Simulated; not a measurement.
**TlBr3: structure types compared**

Which of 2 starting structures gives the lowest energy for TlBr3? Each is relaxed alike.

Computed with an electronic-structure code (DFT PBE, scalar-relativistic, plane waves, PAW, unless a step's input says otherwise).

### 1 The starting structure

The structure is hexagonal, space group P6/mmm (No. 191). Conventional cell: a = 5.955 Å, b = 5.955 Å, c = 6.285 Å, α = 90.00°, β = 90.00°, γ = 120.00°. Tl (site symmetry 6/mmm) is surrounded by 8 Br at 3.14 to 3.44 Å. Br (site symmetry 6/mmm) has 2 Tl at 3.14 Å as nearest neighbours. Around Br (site symmetry -6m2) lie 3 Tl at 3.44 Å and 3 Br at 3.44 Å.

As a file:

```cif
data_structure
_symmetry_space_group_name_H-M 'P6/mmm'
_symmetry_Int_Tables_number 191
_cell_length_a 5.9552
_cell_length_b 5.9552
_cell_length_c 6.2851
_cell_angle_alpha 90.000
_cell_angle_beta 90.000
_cell_angle_gamma 120.000
_cell_volume 193.03
loop_
_atom_site_label
_atom_site_type_symbol
_atom_site_symmetry_multiplicity
_atom_site_Wyckoff_symbol
_atom_site_fract_x
_atom_site_fract_y
_atom_site_fract_z
_atom_site_occupancy
Tl1 Tl 1 a 0.00000 0.00000 0.00000 1
Br1 Br 1 b 0.00000 0.00000 0.50000 1
Br2 Br 2 c 0.33333 0.66667 0.00000 1
```

This is candidate A: anti-Li3N type (P6/mmm, No. 191).

### 2 Quick check of gap, pressure and forces (candidate A)

Contents of input.yaml:

```yaml
crystal:
  lattice:
    - [5.9551904164, 0.0, 0.0]
    - [-2.9775952082, 5.1573461851, 0.0]
    - [0.0, 0.0, 6.2850855081]
  atoms:
    - { symbol: Tl, position: [0.0, 0.0, 0.0] }
    - { symbol: Br, position: [0.0, 0.0, 0.5] }
    - { symbol: Br, position: [0.3333333333, 0.6666666667, 0.0] }
    - { symbol: Br, position: [0.6666666667, 0.3333333333, 0.0] }
basis:
  ecutwfc: 420
kpoints:
  mp_grid: { grid: [6, 6, 4] }
hamiltonian:
  xc: pbe
scf:
  occupations: { method: gaussian, width: 0.1 }
  lower_state_search: "off"
output:
  forces: true
  stress: true
  eigenvalues: true
```

The run is started by

```sh
$ dft run input.yaml --threads 1 --pin off --max-ram 2560MiB --backend cpu --events-out ev --progress --plain --runs-dir out
```

The program printed (excerpt; [...] marks lines left out):

```text
Warning: RAYON_NUM_THREADS=1 ignored (pool sized by the plan → 1); use --threads N
[...]
Pseudopotentials: kind: paw
Pseudopotential: Tl, paw, valence charge 13, recommended cutoff 420 eV (normal), Tl.paw
Pseudopotential: Br, paw, valence charge 7, recommended cutoff 420 eV (normal), Br.paw
Functional definition: PBE
[...]
Crystal: 4 atoms, lattice volume = 193.034 Å³
Basis set: ecut = 420 eV, 3801 PW (Γ), exchange–correlation on 80×80×90 points (8 copies of the dense FFT grid, shifted against one another)
Bands: 21, of which v1, the nominal top of the filled ones, is band 17 counted from 1 (16 counted from 0)
Symmetry: 24 space group operations
Space group: P6/mmm (ITA 191), of the structure as read, at distance tolerance 5.8e-5 Å
[...]
SCF converged after 7 iterations
Free energy (F): -19794.001478 eV
[...]
E sigma→0 (E₀):  -19793.975173 eV
Entropy (-TS):   -0.052611 eV (-13.153 meV/atom)
Fermi energy:    -0.609251 eV
[...]
--- Forces (eV/Å), atoms counted from 1 ---
  atom   1  Tl    -0.00000000     0.00000000     0.00000000
  atom   2  Br     0.00000000     0.00000000     0.00000000
  atom   3  Br     0.00000000     0.00000000    -0.00000000
  atom   4  Br     0.00000000    -0.00000000     0.00000000
[...]
--- Stress (GPa, compression-positive) ---
       -1.802140       0.000000       0.000000
       -0.000000      -1.802140      -0.000000
        0.000000      -0.000000      -2.885348
  P = ⅓ Tr σ = -2.1632 GPa (-21.632 kbar)
--- Band table (eV; the first three rows and the last of 21) ---
[... band rows left out ...]
[...]
```

It took 1.3 s on 1 thread of AMD EPYC 9R45 (Zen 5), shared host; peak memory 0.47 GiB.

Read-out: pressure -2.2 GPa, largest force 0.00 eV/Å, gap on this mesh none (metal). By this gap the next run takes a mesh of 12×12×8.

(Part 1 of 4 ends here.)
